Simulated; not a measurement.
C3H6BF, SMILES CC1CB1F, a rigid torsion scan

With the program through its Python package.

Run as a notebook:

```python
import dft
from ase import Atoms
```

```python
BASIS_SET = '6-31G*'
XC = 'r2SCAN'
FMAX = 0.02
```

```python
atoms = Atoms(['C', 'C', 'C', 'B', 'F', 'H', 'H', 'H', 'H', 'H', 'H'], positions=[
    [-0.9739, 0.2812, 0.8834],
    [-0.2383, -0.539, -0.1144],
    [1.196, -0.3652, -0.1037],
    [0.5009, 0.2974, -1.3371],
    [0.359, 1.0199, -2.5889],
    [-2.0581, 0.4737, 0.4931],
    [-0.5408, 1.3328, 1.0232],
    [-1.0279, -0.1739, 1.8459],
    [-0.6133, -1.5269, -0.3374],
    [1.6492, 0.3987, 0.6228],
    [1.8125, -1.2556, -0.3663],
])

first = (
    dft.Crystal.molecule_from_ase(atoms).calculation()
    .basis(gaussian=BASIS_SET)
    .functional(XC)
    .relax(force_tolerance=FMAX, max_steps=80)
)
atoms.positions = first.run(threads=1).report['positions_ang']

start = atoms.get_dihedral(2, 1, 0, 5)
energies = {}
for turn in range(0, 121, 15):
    turned = atoms.copy()
    turned.set_dihedral(2, 1, 0, 5, start + turn, indices=[0, 5, 6, 7])
    calculation = (
        dft.Crystal.molecule_from_ase(turned).calculation()
        .basis(gaussian=BASIS_SET)
        .functional(XC)
    )
    energies[round((start + turn) % 360)] = calculation.run(threads=1).report['free_energy_ev']
floor = min(energies.values())
print('dihedral C2-C1-C0-H5 (deg)   E - E(min) (kcal/mol)')
for angle, e in sorted(energies.items()):
    print(f'{angle:8d} {23.060548 * (e - floor):14.3f}  ' + '#' * int(30 * (e - floor) / max(max(energies.values()) - floor, 1e-9)))
```

    dihedral C2-C1-C0-H5 (deg)   E - E(min) (kcal/mol)
         164          0.000
         179          0.433  ####
         194          1.462  ##############
         209          2.491  #########################
         224          2.925  ##############################
         239          2.504  #########################
         254          1.472  ###############
         269          0.440  ####
         284          0.020

The scan is rigid and the energies are electronic, in a modest basis. With rigid groups the curve can differ much from the relaxed path, the start wasn't checked as a minimum of this torsion, and equivalent turns needn't return to the same energy. Finished in 60 s on 1 thread of Intel(R) Xeon(R) Processor @ 2.30GHz, with other jobs on the host, peak memory 0.3 GiB.
